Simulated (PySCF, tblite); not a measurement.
# C₆H₈BClF₂: geometry, infrared bands and NMR shifts

What infrared bands and NMR shifts should C₆H₈BClF₂ (`C=C[C@H](Cl)/C(C)=C/B(F)F`) show?

The runs use tblite 0.8.0 and PySCF 2.14.0, with density-fitted response routines of our own; the level of theory stands in each step. All values are computed, except where a source is named. Atoms count from 0, in the outputs and in this text.

### Step 1. The molecule as given

18 atoms, charge 0, multiplicity 1; geometry from: force field or distance geometry start.

Bonds of the start (Å): C0–C1 1.35, C1–C2 1.50, C2–Cl3 1.80, C2–C4 1.53, C4–C5 1.51, C4–C6 1.36, C6–B7 1.58, B7–F8 1.45, B7–F9 1.44, C0–H10 1.09, C0–H11 1.08, C1–H12 1.07, C2–H13 1.10, C5–H14 1.10, C5–H15 1.12, C5–H16 1.11, C6–H17 1.08.

### Step 2. Relaxing the molecule with GFN2-xTB

What the job is given:

```
{"job": {"kind": "relax", "xc": "GFN2-xTB", "basis": "xTB"}, "charge": 0, "multiplicity": 1}
C      2.365600     0.601500     1.071200
C      1.988000     0.388000    -0.204400
C      1.023000    -0.709300    -0.547700
Cl     0.981400    -0.943700    -2.329800
C     -0.382300    -0.381700    -0.036300
C     -1.027100    -1.305900     0.962300
C     -1.011400     0.733500    -0.501000
B     -2.446800     1.224500    -0.072500
F     -3.262200     0.487600     0.869700
F     -2.981500     2.432900    -0.653100
H      1.949500     0.002100     1.879900
H      3.061200     1.390000     1.306000
H      2.414800     1.004000    -0.968400
H      1.387000    -1.658700    -0.115800
H     -1.964400    -1.717900     0.550800
H     -1.241900    -0.749600     1.914200
H     -0.355800    -2.151400     1.227400
H     -0.506000     1.360300    -1.217400
```

Run with:

```
$ OMP_NUM_THREADS=1 python probes_run.py task.json out
```

One launch serves the whole session: the jobs run in the order shown.

The program printed:

```text
step      E/eV     max force
  0    -876.09877    3.460
  1    -876.46736    2.344
  2    -876.58633    3.360
  3    -876.70843    0.601
  4    -876.73312    0.337
  5    -876.74927    0.212
  6    -876.75221    0.166
  7    -876.75640    0.174
  8    -876.75750    0.165
  9    -876.75915    0.133
 10    -876.76021    0.083
 11    -876.76086    0.052
 12    -876.76137    0.058
 13    -876.76176    0.049
 14    -876.76208    0.042
 15    -876.76236    0.039
 16    -876.76265    0.041
 17    -876.76291    0.039
 18    -876.76312    0.035
 19    -876.76329    0.029
 20    -876.76342    0.030
 21    -876.76354    0.030
 22    -876.76364    0.026
 23    -876.76374    0.026
 24    -876.76385    0.028
 25    -876.76400    0.035
 26    -876.76423    0.053
 27    -876.76452    0.055
 28    -876.76482    0.044
 29    -876.76513    0.054
 30    -876.76554    0.064
 31    -876.76611    0.082
 32    -876.76686    0.088
 33    -876.76769    0.071
 34    -876.76850    0.069
 35    -876.76928    0.084
 36    -876.77018    0.083
 37    -876.77128    0.083
 38    -876.77206    0.160
 39    -876.76600    0.421
 40    -876.77383    0.084
 41    -876.77471    0.086
 42    -876.77593    0.307
 43    -876.77947    0.089
 44    -876.78073    0.084
 45    -876.78184    0.219
 46    -876.78391    0.093
 47    -876.78486    0.079
 48    -876.78703    0.076
 49    -876.78767    0.078
 50    -876.78920    0.079
 51    -876.79028    0.093
 52    -876.79176    0.108
 53    -876.79323    0.108
 54    -876.79489    0.096
 55    -876.79646    0.090
 56    -876.79802    0.106
 57    -876.79964    0.141
 58    -876.80133    0.139
 59    -876.80117    0.187
 60    -876.80425    0.099
 61    -876.80551    0.076
 62    -876.80807    0.076
 63    -876.80919    0.095
 64    -876.81103    0.110
 65    -876.81233    0.100
 66    -876.81362    0.074
 67    -876.81484    0.094
 68    -876.81650    0.112
 69    -876.81815    0.099
 70    -876.81959    0.074
 71    -876.82064    0.094
 72    -876.82192    0.095
 73    -876.82314    0.098
 74    -876.82511    0.088
 75    -876.82613    0.077
 76    -876.82789    0.088
 77    -876.82927    0.103
 78    -876.83065    0.134
 79    -876.83175    0.086
 80    -876.83271    0.118
 81    -876.83376    0.068
 82    -876.83488    0.065
 83    -876.83585    0.124
 84    -876.83714    0.092
 85    -876.83855    0.166
 86    -876.83970    0.122
 87    -876.84098    0.076
 88    -876.84159    0.055
 89    -876.84196    0.059
 90    -876.84217    0.031
 91    -876.84234    0.019
 92    -876.84240    0.018
 93    -876.84244    0.015
 94    -876.84249    0.015
 95    -876.84257    0.016
 96    -876.84267    0.025
 97    -876.84280    0.034
 98    -876.84295    0.034
 99    -876.84310    0.033
100    -876.84325    0.041
101    -876.84344    0.043
102    -876.84369    0.036
103    -876.84405    0.039
104    -876.84454    0.048
105    -876.84513    0.050
106    -876.84579    0.067
107    -876.84649    0.076
108    -876.84716    0.071
109    -876.84699    0.112
110    -876.84806    0.058
111    -876.84842    0.051
112    -876.84893    0.047
113    -876.84941    0.043
114    -876.84978    0.046
115    -876.85042    0.055
116    -876.85103    0.059
117    -876.85203    0.081
118    -876.85351    0.092
119    -876.85549    0.084
120    -876.85773    0.110
121    -876.85482    0.377
122    -876.85848    0.228
123    -876.86217    0.102
124    -876.86320    0.078
125    -876.86473    0.125
126    -876.86566    0.073
127    -876.86625    0.061
128    -876.86694    0.053
129    -876.86760    0.053
130    -876.86839    0.099
131    -876.86951    0.136
132    -876.87033    0.164
133    -876.87208    0.088
134    -876.87351    0.067
135    -876.87600    0.131
136    -876.87718    0.082
137    -876.87842    0.066
138    -876.87949    0.094
139    -876.88009    0.072
140    -876.88113    0.080
141    -876.88358    0.068
142    -876.88441    0.069
143    -876.88503    0.077
144    -876.88570    0.095
145    -876.88641    0.070
146    -876.88705    0.053
147    -876.88765    0.039
148    -876.88792    0.041
149    -876.88833    0.030
150    -876.88852    0.027
151    -876.88864    0.018
152    -876.88871    0.020
153    -876.88879    0.026
154    -876.88888    0.026
155    -876.88897    0.033
156    -876.88904    0.036
157    -876.88912    0.034
158    -876.88919    0.027
159    -876.88926    0.020
160    -876.88934    0.018
161    -876.88942    0.016
162    -876.88949    0.016
163    -876.88955    0.017
164    -876.88963    0.017
165    -876.88975    0.026
166    -876.88992    0.035
167    -876.89010    0.034
168    -876.89024    0.019
169    -876.89031    0.013
170    -876.89036    0.011
171    -876.89038    0.015
172    -876.89039    0.008
```

Relaxation path: (not every step is listed)

```csv
step,energy from step 0 (eV),largest force (eV/Å)
0,0.0000,3.4603
1,-0.3686,2.3440
2,-0.4876,3.3598
3,-0.6097,0.6006
4,-0.6344,0.3368
5,-0.6505,0.2125
6,-0.6534,0.1657
7,-0.6576,0.1737
8,-0.6587,0.1647
23,-0.6650,0.0265
38,-0.6733,0.1596
53,-0.6945,0.1082
68,-0.7177,0.1117
83,-0.7371,0.1239
98,-0.7442,0.0337
113,-0.7506,0.0430
128,-0.7682,0.0530
143,-0.7863,0.0774
158,-0.7904,0.0266
167,-0.7913,0.0340
168,-0.7915,0.0185
169,-0.7915,0.0131
170,-0.7916,0.0110
171,-0.7916,0.0146
172,-0.7916,0.0083
```

Distances of close pairs at the start and the end, largest changes first:

```csv
bond,before (Å),after (Å),change (Å)
B7–F8,1.448,1.324,-0.123
B7–F9,1.443,1.322,-0.121
C5–H15,1.123,1.083,-0.040
C6–B7,1.576,1.541,-0.036
C0–C1,1.347,1.320,-0.027
C2–C4,1.531,1.508,-0.023
C5–H16,1.112,1.090,-0.022
C4–C6,1.362,1.341,-0.021
```

The next job starts from the end point, and lists it.

### Step 3. Infrared spectrum with GFN2-xTB

What the job is given:

```
{"job": {"kind": "ir", "xc": "GFN2-xTB", "basis": "xTB"}, "charge": 0, "multiplicity": 1}
C      2.809774     0.062465     1.007594
C      1.848311     0.429444     0.180879
C      0.914287    -0.532344    -0.484875
Cl     1.133571    -0.386519    -2.265811
C     -0.503570    -0.237818    -0.063633
C     -0.931150    -1.029912     1.127180
C     -1.252264     0.686373    -0.682260
B     -2.694347     1.126598    -0.366057
F     -3.471677     0.632445     0.585521
F     -3.280242     2.080921    -1.068908
H      2.988965    -0.972110     1.251622
H      3.459648     0.783174     1.472560
H      1.678215     1.468896    -0.060447
H      1.181399    -1.562208    -0.236438
H     -1.060314    -2.074034     0.841831
H     -1.864953    -0.664263     1.536752
H     -0.158961    -0.988444     1.894814
H     -0.805451     1.183654    -1.535298
```

The program printed:

```text
mode    cm-1     km/mol
  1      24.0      0.14
  2      44.9      0.55
  3      56.4      0.11
  4      96.9      1.17
  5     116.6      1.22
  6     144.2      1.24
  7     192.3      0.17
  8     219.5      1.84
  9     256.5      1.20
 10     305.6      0.42
 11     332.2      3.17
 12     391.4      2.64
 13     439.1     17.97
 14     518.7     14.20
 15     535.2     68.93
 16     564.7     16.71
 17     660.3      7.31
 18     747.6      0.66
 19     803.4      1.32
 20     868.1     34.12
 21     896.2     17.26
 22     911.2      2.16
 23     959.2      7.47
 24    1010.6     25.34
 25    1016.9     24.35
 26    1033.2      1.28
 27    1110.6      7.03
 28    1145.7     43.71
 29    1195.5     16.43
 30    1213.1     64.10
 31    1251.8    286.10
 32    1270.7    318.45
 33    1279.2     54.77
 34    1338.3    264.31
 35    1395.5     16.12
 36    1404.9      0.77
 37    1461.7     14.44
 38    1468.0     18.98
 39    1661.7    225.60
 40    1700.7      1.57
 41    2945.6      6.49
 42    3001.7     10.67
 43    3016.7     10.76
 44    3056.3     17.04
 45    3081.2      6.72
 46    3100.9     14.34
 47    3102.9      4.05
 48    3134.6     23.66
```

The strongest bands and the atoms that carry them (share of the mass-weighted mode):

```csv
cm⁻¹,km/mol,atoms
535,68.9,"B7 68 %, C6 11 %"
1146,43.7,"C4 26 %, H17 18 %, H15 12 %"
1213,64.1,"H13 54 %, H17 12 %"
1252,286.1,"B7 43 %, C4 14 %, F9 13 %"
1271,318.4,"B7 56 %, F8 14 %, H17 11 %, H12 11 %"
1279,54.8,"H12 52 %, B7 12 %"
1338,264.3,"H17 34 %, C4 21 %, B7 15 %, C6 13 %"
1662,225.6,"C4 52 %, C6 41 %"
```

### Step 4. Shielding tensors: PBE0/pcSseg-1

Settings changed since step 3:

```diff
@@ -1,2 +1,2 @@
-{"job": {"kind": "ir", "xc": "GFN2-xTB", "basis": "xTB"}, "charge": 0, "multiplicity": 1}
+{"job": {"kind": "nmr", "xc": "PBE0", "basis": "pcSseg-1"}, "charge": 0, "multiplicity": 1}
 C      2.809774     0.062465     1.007594
```

With the program's defaults for keys left out, this is: GIAO PBE0/pcSseg-1 NMR shielding, non-relativistic, gas phase.

The program printed:

```text
coarse grid: 16360 points
cycle   1  E = -917.3970170603  dE =  1.242e+00  |g| = 7.115e-01  |ddm| = 3.880e+00
cycle   2  E = -917.3404967752  dE =  5.652e-02  |g| = 9.535e-01  |ddm| = 1.137e+00
cycle   3  E = -917.4906211277  dE = -1.501e-01  |g| = 1.130e-01  |ddm| = 6.929e-01
cycle   4  E = -917.4933450569  dE = -2.724e-03  |g| = 5.095e-02  |ddm| = 1.577e-01
cycle   5  E = -917.4939466405  dE = -6.016e-04  |g| = 1.893e-02  |ddm| = 6.145e-02
cycle   6  E = -917.4940221736  dE = -7.553e-05  |g| = 2.552e-03  |ddm| = 1.459e-02
cycle   7  E = -917.4940235776  dE = -1.404e-06  |g| = 9.243e-04  |ddm| = 3.900e-03
final grid: 156392 points
cycle   8  E = -917.5606656089  dE = -7.624e-05  |g| = 8.053e-03  |ddm| = 3.748e-02
cycle   9  E = -917.5606608031  dE =  4.806e-06  |g| = 8.926e-03  |ddm| = 1.606e-02
cycle  10  E = -917.5606801393  dE = -1.934e-05  |g| = 2.059e-03  |ddm| = 1.039e-02
cycle  11  E = -917.5606811249  dE = -9.856e-07  |g| = 4.728e-04  |ddm| = 2.318e-03
cycle  12  E = -917.5606811770  dE = -5.207e-08  |g| = 1.003e-04  |ddm| = 4.389e-04
cycle  13  E = -917.5606811791  dE = -2.087e-09  |g| = 3.360e-05  |ddm| = 1.374e-04
cycle  14  E = -917.5606811793  dE = -2.503e-10  |g| = 8.479e-06  |ddm| = 3.152e-05
converged SCF energy = -917.5606811793

GIAO shielding tensors (ppm)
atom      isotropic    diamagn.    paramagn.     s11        s22        s33       span
  0 C       62.931     253.243    -190.312    -45.687     74.481    159.998    205.686
  1 C       39.078     256.753    -217.675    -78.068     58.199    137.102    215.170
  2 C      113.380     245.390    -132.010     97.690    113.978    128.471     30.781
  3 Cl     729.622    1147.928    -418.306    501.810    643.341   1043.717    541.907
  4 C        4.900     262.631    -257.731   -123.504    -10.175    148.379    271.883
  5 C      163.905     248.120     -84.215    148.418    159.136    184.161     35.743
  6 C       67.703     254.582    -186.879    -31.825     63.115    171.817    203.642
  7 B       76.158     193.468    -117.309     60.851     79.622     88.002     27.151
  8 F      259.284     470.133    -210.849    110.387    295.160    372.304    261.917
  9 F      245.291     465.567    -220.276     93.633    292.801    349.440    255.807
 10 H       26.235      30.898      -4.663     22.304     25.683     30.719      8.415
 11 H       26.325      28.564      -2.240     23.569     25.118     30.287      6.718
 12 H       25.949      31.981      -6.033     23.253     24.747     29.846      6.593
 13 H       27.315      32.999      -5.684     22.992     26.733     32.220      9.229
 14 H       29.867      29.465       0.402     26.133     27.776     35.691      9.558
 15 H       28.636      30.682      -2.046     22.502     28.681     34.725     12.223
 16 H       29.902      30.958      -1.056     25.268     30.144     34.294      9.026
 17 H       25.398      32.671      -7.273     21.293     22.965     31.934     10.641
```

Run time: 81 s. Hardware: 1 thread of Arm Neoverse N1, shared host; peak memory 0.96 GiB.

The references, computed at this level on geometries of the same kind, shield at (ppm): 1H TMS 31.72, 13C TMS 186.9, 19F CFCl3 170.9, 11B BF3·OEt2 100.1, 35Cl HCl 950. Their shielding less the atom's gives the shift. The references are single molecules in the gas phase, so shifts against H2O, NH3, PH3, H3PO4 or CFCl3 are not on the usual liquid scales and can be off by tens of ppm. Atoms listed in one row are averaged.

```csv
atoms,environment,σ (ppm),δ (ppm),δ scaled to CDCl3
C4,fully substituted alkene carbon,4.9,182.0,175.7
C1,alkene CH,39.1,147.8,142.4
C0,terminal =CH2 carbon,62.9,124.0,119.1
C6,alkene CH,67.7,119.2,114.4
C2,allylic sp3 CH bonded to Cl,113.4,73.5,69.9
C5,allylic methyl carbon,163.9,23.0,20.6
H17,hydrogen on an alkene CH,25.40,6.32,6.06
H12,hydrogen on an alkene CH,25.95,5.77,5.54
H10,hydrogen on a terminal =CH2 carbon,26.24,5.48,5.27
H11,hydrogen on a terminal =CH2 carbon,26.32,5.39,5.19
H13,hydrogen on an allylic sp3 CH bonded to Cl,27.32,4.40,4.26
"H14, H15, H16",hydrogen on an allylic methyl carbon,29.47,2.25,2.23
Cl3,chlorine bonded to C,730,220,–
B7,"boron bonded to C, 2 F",76.2,23.9,–
"F8, F9",fluorine bonded to B,252.3,-81.3,–
```

The scaled column applies a straight-line fit of computed shieldings to shifts measured in CDCl3, with any fitted terms for Cl, Br or S neighbours, and one for carbons that bear F (root-mean-square error 0.16 ppm for H, 1.9 ppm for C).

The run also stored atomic charges by several schemes (e):

```csv
atoms,Mulliken,IAO,Hirshfeld,ESP fit
C0,-0.13,-0.30,-0.09,-0.38
C1,-0.11,-0.13,-0.04,-0.05
C2,-0.23,-0.10,0.01,-0.39
Cl3,-0.09,-0.10,-0.05,-0.09
C4,-0.28,0.09,0.04,0.47
C5,-0.16,-0.43,-0.12,-0.59
C6,-0.25,-0.37,-0.16,-0.71
B7,0.76,0.70,0.30,0.87
"F8, F9",-0.29,-0.32,-0.14,-0.33
```

Mayer bond orders: C0–C1 1.96, C1–C2 0.96, C2–Cl3 1.04, C2–C4 0.96, C4–C5 1.07, C4–C6 1.81, C6–B7 1.01, B7–F8 1.08, B7–F9 1.11.

### Step 5. Outcome

| quantity | value |
| --- | --- |
| strongest single infrared mode (GFN2-xTB) | 1271 cm⁻¹, 318 km/mol |
| zero-point energy (GFN2-xTB) | 80.7 kcal/mol |
| 13C shifts against TMS (PBE0/pcSseg-1) | 182.0, 147.8, 124.0, 119.2, 73.5, 23.0 ppm |
| 1H shifts against TMS (PBE0/pcSseg-1, means over atoms taken as alike) | 6.32, 5.77, 5.48, 5.39, 4.40, 2.25 ppm |
| 35Cl shifts against HCl (PBE0/pcSseg-1) | 220 ppm |
| 11B shifts against BF3·OEt2 (PBE0/pcSseg-1) | 23.9 ppm |
| 19F shifts against CFCl3 (PBE0/pcSseg-1, means over atoms taken as alike) | -81.3 ppm |

What this shows: Relaxing lowered the energy by 0.792 eV in 172 steps; the close pair that moved most is B7–F8, from 1.448 to 1.324 Å. All 48 modes are real, so the xTB geometry is a minimum. The strongest single mode, at 1271 cm⁻¹, moves mainly B7. Unscaled tight-binding wavenumbers are off by several per cent, some by more. Its intensities can rank the bands wrongly. At PBE0/pcSseg-1: Shielding is most anisotropic at Cl3 (span 542 ppm, paramagnetic term -418 ppm).
